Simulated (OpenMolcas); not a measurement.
# C2H3In (SMILES C#[C][InH2]), step by step

Wanted: a series of 10 runs (HF/ANO-RCC-MB, CASSCF(4,4)/ANO-RCC-VDZP, CASPT2[IPEA 0.5](3,4)/ANO-RCC-VDZP, CASPT2(4,4)/ANO-RCC-VDZP, MC-PDFT[ftPBE](4,4)/ANO-RCC-VDZP, CASPT2[IPEA 0](4,4)/ANO-RCC-VDZP, PC-NEVPT2(4,4)/ANO-RCC-VDZP) of C2H3In. 

The results are computed with OpenMolcas 26.06.

## 1. The system as given

C2H3In: 6 atoms, total charge 0, spin state singlet. SMILES: `C#[C][InH2]`. The coordinates come from a PBE0-D4/def2-TZVP relaxation.

Bond lengths: C1–C2 1.210 Å, C2–In3 2.097 Å, C1–H4 1.067 Å, In3–H5 1.713 Å, In3–H6 1.713 Å. Angles: C1–C2–In3 180.0°, C2–C1–H4 180.0°, C2–In3–H5 117.0°, C2–In3–H6 117.0°, H5–In3–H6 126.0°.

## 2. A single-point energy at HF/ANO-RCC-MB (DKH2) (run 1)

Contents of step1.inp:

```
&GATEWAY
  Coord
  6
  angstrom
  C       -0.186600      -1.928000       0.015100
  C       -0.070400      -0.723400       0.005900
  In       0.131900       1.363900      -0.010600
  H       -0.289000      -2.989600       0.023300
  H        0.673500       2.081500      -1.468800
  H       -0.259400       2.195500       1.435000
  Basis=ANO-RCC-MB
  Group=NoSym

&SEWARD

&SCF
  PrOrbitals=1 2

&LOCALISATION
  Occupied
  Freeze
  Pipek-Mezey

&LOCALISATION
  FileOrb=$Project.LocOrb
  Virtual
  Pipek-Mezey
```

Launch:

```
$ export MOLCAS_MEM=1860
$ pymolcas step1.inp > step1.log
```

Output:

```text
--- Start Module: gateway ---
[...]
--- Stop Module: gateway /rc=_RC_ALL_IS_WELL_ ---
[...]
      Basis functions           40
[...]
       Convergence after  10 Iterations
[...]
::    Total SCF energy                              -5954.3864586688
[...]
      Total spin, S                                     0.0000000000
[...]
      Total electronic charge=   64.000000
      Total            charge=   -0.000000
[...]
      Dipole Moment (debye):
      Origin of the operator (angstrom)=    0.0859    0.8892   -0.0069
                   X=  8.0049E-02               Y=  8.2359E-01               Z= -6.1517E-03           Total=  8.2750E-01
      Quadrupole Moment (debye*angstrom):
[...]
--- Start Module: localisation ---
[...]
--- Stop Module: localisation /rc=_RC_ALL_IS_WELL_ ---
--- Start Module: localisation ---
[...]
--- Stop Module: localisation /rc=_RC_ALL_IS_WELL_ ---
[...]
```

Wall time 12 s (1 thread of Intel Xeon Platinum 8259CL at 2.50GHz (Skylake/Cascade Lake), shared host); peak memory 0.41 GiB.

## 3. The vertical excitations at CASSCF(4,4)/ANO-RCC-VDZP (DKH2, RICD fitting, 6 states averaged) (run 2)

Contents of step2.inp:

```
&GATEWAY
  Coord
  6
  angstrom
  C       -0.186600      -1.928000       0.015100
  C       -0.070400      -0.723400       0.005900
  In       0.131900       1.363900      -0.010600
  H       -0.289000      -2.989600       0.023300
  H        0.673500       2.081500      -1.468800
  H       -0.259400       2.195500       1.435000
  Basis = ANO-RCC-MB
  Group = NoSym

&SEWARD

&RASSCF
  FileOrb = $CurrDir/step1.LocOrb
  Alter = 4
  1 28 31
  1 29 32
  1 33 36
  1 34 38
  Spin = 1
  Nactel = 4 0 0
  Inactive = 30
  Ras2 = 4
  CIRoot = 6 6 1
  OrbListing = Nothing
>>> COPY $Project.RunFile RUNFIL1
>>> COPY $Project.RasOrb INPORB

&GATEWAY
  Coord
  6
  angstrom
  C       -0.186600      -1.928000       0.015100
  C       -0.070400      -0.723400       0.005900
  In       0.131900       1.363900      -0.010600
  H       -0.289000      -2.989600       0.023300
  H        0.673500       2.081500      -1.468800
  H       -0.259400       2.195500       1.435000
  Basis = ANO-RCC-VDZP
  Group = NoSym
  RICD

&SEWARD
>>> COPY $Project.RunFile RUNFIL2

&EXPBAS

&RASSCF
  FileOrb = $Project.ExpOrb
  Spin = 1
  Nactel = 4 0 0
  Inactive = 30
  Ras2 = 4
  CIRoot = 6 6 1
  OrbListing = Few
```

Launch:

```
$ export MOLCAS_MEM=1860
$ pymolcas step2.inp > step2.log
```

Output:

```text
--- Start Module: gateway ---
[...]
--- Stop Module: gateway /rc=_RC_ALL_IS_WELL_ ---
[...]
      Basis functions           40
[...]
      Number of active orbitals                  4
[...]
      Spin quantum number                      0.0
[...]
      Active orbitals                            4
[...]
      Number of CSFs                            20
[...]
      Number of root(s) required                 6
[...]
      Convergence after 72 iterations
[...]
      printout of CI-coefficients larger than  0.05 for root  1
      energy=   -5954.383488
      conf/sym  1111     Coeff  Weight
             1  2200  -0.99438 0.98879
             3  2u0d   0.09550 0.00912
[...]
      Natural orbitals and occupation numbers for root  1
      sym 1:   1.999044   1.997067   0.001510   0.002380
      Natural orbitals and occupation numbers for root  2
      sym 1:   1.000054   1.998883   0.001127   0.999936
      Natural orbitals and occupation numbers for root  3
      sym 1:   1.993828   0.763665   0.006299   1.236208
[...]
::    RASSCF root number  1 Total energy:  -5954.38348846
::    RASSCF root number  2 Total energy:  -5954.16577966
[...]
      Basis functions           86
[...]
--- Start Module: expbas ---
[...]
--- Stop Module: expbas /rc=_RC_ALL_IS_WELL_ ---
--- Start Module: rasscf ---
[...]
      Convergence after 15 iterations
[...]
      Natural orbitals and occupation numbers for root  3
      sym 1:   1.011873   1.987209   0.012617   0.988300
      Natural orbitals and occupation numbers for root  4
      sym 1:   1.987456   1.011875   0.988134   0.012535
      Natural orbitals and occupation numbers for root  5
      sym 1:   1.215857   1.709014   0.783907   0.291222
      Natural orbitals and occupation numbers for root  6
      sym 1:   1.000076   1.000039   0.000754   1.999131
      ************************************************************************************************************************
      *                                                    Final results                                                     *
[...]
::    RASSCF root number  3 Total energy:  -5954.28531421
::    RASSCF root number  4 Total energy:  -5954.27622557
::    RASSCF root number  5 Total energy:  -5954.11357070
::    RASSCF root number  6 Total energy:  -5954.10148518
[...]
      Total electronic charge=   64.000000
      Total            charge=   -0.000000
[...]
      Dipole Moment (debye):
      Origin of the operator (angstrom)=    0.0859    0.8892   -0.0069
                   X= -6.9197E-01               Y= -7.1664E+00               Z=  5.1558E-02           Total=  7.2000E+00
      Quadrupole Moment (debye*angstrom):
[...]
```

Wall time 46 s (1 thread of Intel Xeon Platinum 8259CL at 2.50GHz (Skylake/Cascade Lake), shared host); peak memory 0.41 GiB.

The roots found:

```tsv
excited state	energy (eV)
1	5.781
2	6.076
3	6.324
4	10.750
5	11.079
```

Runs 3 to 9 aren't shown in full; the table further down has their settings and results.

## 4. A calculation of the kind “spin-orbit” at CASSCF(4,4)/ANO-RCC-VDZP (DKH2, RICD fitting, 6 states averaged, second multiplicity 3, second roots 4) (run 10)

Contents of step10.input:

```
&GATEWAY
 COORD
 6
 angstrom
 C       -0.186600      -1.928000       0.015100
 C       -0.070400      -0.723400       0.005900
 In       0.131900       1.363900      -0.010600
 H       -0.289000      -2.989600       0.023300
 H        0.673500       2.081500      -1.468800
 H       -0.259400       2.195500       1.435000
 BASIS=ANO-RCC-VDZP
 GROUP=NoSym
 RICD
 AMFI
 ANGMOM=0.0 0.0 0.0

&SEWARD

&RASSCF
 FILEORB=$CurrDir/step2.RasOrb
 SPIN=1
 NACTEL=4 0 0
 INACTIVE=30
 RAS2=4
 CIROOT=6 6 1
 ORBLISTING=Few
>>> COPY $Project.JobIph JOB001

&RASSCF
 FILEORB=$CurrDir/step2.RasOrb
 SPIN=3
 NACTEL=4 0 0
 INACTIVE=30
 RAS2=4
 CIROOT=4 4 1
 ORBLISTING=Few
>>> COPY $Project.JobIph JOB002

&RASSI
 NROFJOBIPHS=2 all
 SPINORBIT
 SOCOUPLING=1
```

Launch:

```
$ export MOLCAS_MEM=1860
$ pymolcas step10.input > step10.log
```

Output:

```text
--- Start Module: gateway ---

                                              &GATEWAY

                       available to each process: 1.9 GB of memory, 1 thread

++    Symmetry information:
      ---------------------

                    Character Table for C1

                             E
                    a        1  x, y, xy, Rz, z, xz, Ry, yz, Rx, I
--

++    Basis set information:
      ----------------------

      Basis set label: C.ANO-RCC...3S2P1D.

      Electronic valence basis set:
      ------------------
      Associated Effective Charge   6.000000 au
      Associated Actual Charge      6.000000 au
      Nuclear Model: Point charge

[... 184 lines left out ...]
      weights                                0.167 0.167 0.167 0.167 0.167 0.167
[... 70 lines left out ...]
      energy=   -5954.276225
[... 39 lines left out ...]
      *                                                    Final results                                                     *
[... 258 lines left out ...]
      Von Neumann Entropy (Root   3) =  1.05516
[... 398 lines left out ...]
      Spin density orbitals for root   1 are written to the SPDORB.1 file
[... 132 lines left out ...]
      printout of CI-coefficients larger than  0.05 for root  2
[... 37 lines left out ...]
++    Final optimization conditions:
[... 439 lines left out ...]
      Dipole Moment (debye):
[... 83 lines left out ...]
--

      Average orbitals are written to the RASORB file
      Natural orbitals for root   1 are written to the RASORB.1 file
      Natural orbitals for root   2 are written to the RASORB.2 file
      Natural orbitals for root   3 are written to the RASORB.3 file
      Natural orbitals for root   4 are written to the RASORB.4 file
      Spin density orbitals for root   1 are written to the SPDORB.1 file
      Spin density orbitals for root   2 are written to the SPDORB.2 file
      Spin density orbitals for root   3 are written to the SPDORB.3 file
      Spin density orbitals for root   4 are written to the SPDORB.4 file

--- Stop Module: rasscf /rc=_RC_NOT_CONVERGED_ ---
           step10.RasOrb.1 step10.RasOrb.2 step10.RasOrb.3 step10.RasOrb.4 step10.rasscf.h5 step10.SpdOrb.1 step10.SpdOrb.2 step10.SpdOrb.3 step10.SpdOrb.4 xmldump
--- Module rasscf spent 1 minute 0 seconds ---

.#######################.
.# Convergence problem #.
.#######################.

    Timing: Wall=86.19 User=81.88 System=4.25
```

It took 87 s on 1 thread of Intel Xeon Platinum 8259CL at 2.50GHz (Skylake/Cascade Lake), shared host; peak memory 0.37 GiB.

The iterations ended before the threshold was met.

## 5. Overview of the runs

```tsv
run	level	integral approximation	task	partner	energy (Eh)	wall time
1	HF/ANO-RCC-MB (DKH2)	none	energy	base	-5954.386459	12 s
2	CASSCF(4,4)/ANO-RCC-VDZP (DKH2, RICD fitting, 6 states averaged)	RICD	excited	base	-5954.508613	46 s
3	CASSCF(4,4)/ANO-RCC-VDZP (DKH2, RICD fitting, 6 states averaged, second multiplicity 3, second roots 4)	RICD	spin-orbit	base	not converged	91 s
4	CASPT2[IPEA 0.5](3,4)/ANO-RCC-VDZP (DKH2, RICD fitting, ipea shift 0.5 Eh, pt2 variant SS, real shift 0.3 Eh)	RICD	energy	cation	-5954.793136	30 s
5	CASPT2(4,4)/ANO-RCC-VDZP (DKH2, RICD fitting, ipea shift 0.25 Eh, pt2 variant XDW, 6 states averaged, weight exponent 10)	RICD	excited	base	-5955.182170	36 s
6	MC-PDFT[ftPBE](4,4)/ANO-RCC-VDZP (DKH2, RICD fitting, 6 states averaged)	RICD	excited	base	-5957.786082	30 s
7	CASSCF(4,4)/ANO-RCC-VDZP (DKH2, RICD fitting, root 6, 6 states averaged)	RICD	gradient	base	-5954.101485	45 s
8	CASPT2[IPEA 0](4,4)/ANO-RCC-VDZP (DKH2, RICD fitting, ipea shift 0 Eh, pt2 variant MS, 6 states averaged)	RICD	excited	base	-5955.183382	38 s
9	PC-NEVPT2(4,4)/ANO-RCC-VDZP (DKH2, RICD fitting, pt2 variant QD-PC-NEVPT2, 6 states averaged)	RICD	excited	In3–H5 1.88 Å	-5955.182738	38 s
10	CASSCF(4,4)/ANO-RCC-VDZP (DKH2, RICD fitting, 6 states averaged, second multiplicity 3, second roots 4)	RICD	spin-orbit	base	not converged	87 s
```

## 6. Summary of results

| quantity | value |
| --- | --- |
| distorted shape: energy of the lowest of 6 roots | -5955.18274 Eh |
| distorted shape: dipole moment (CASSCF density) | 1.17 D |
| distorted shape: lowest excitation energy within this active space | 4.67 eV |

What this shows: In run 1 the basis is minimal, so the values are rough. All runs together took 7.5 min, the longest 91 s. 2 of the 10 runs did not end normally.
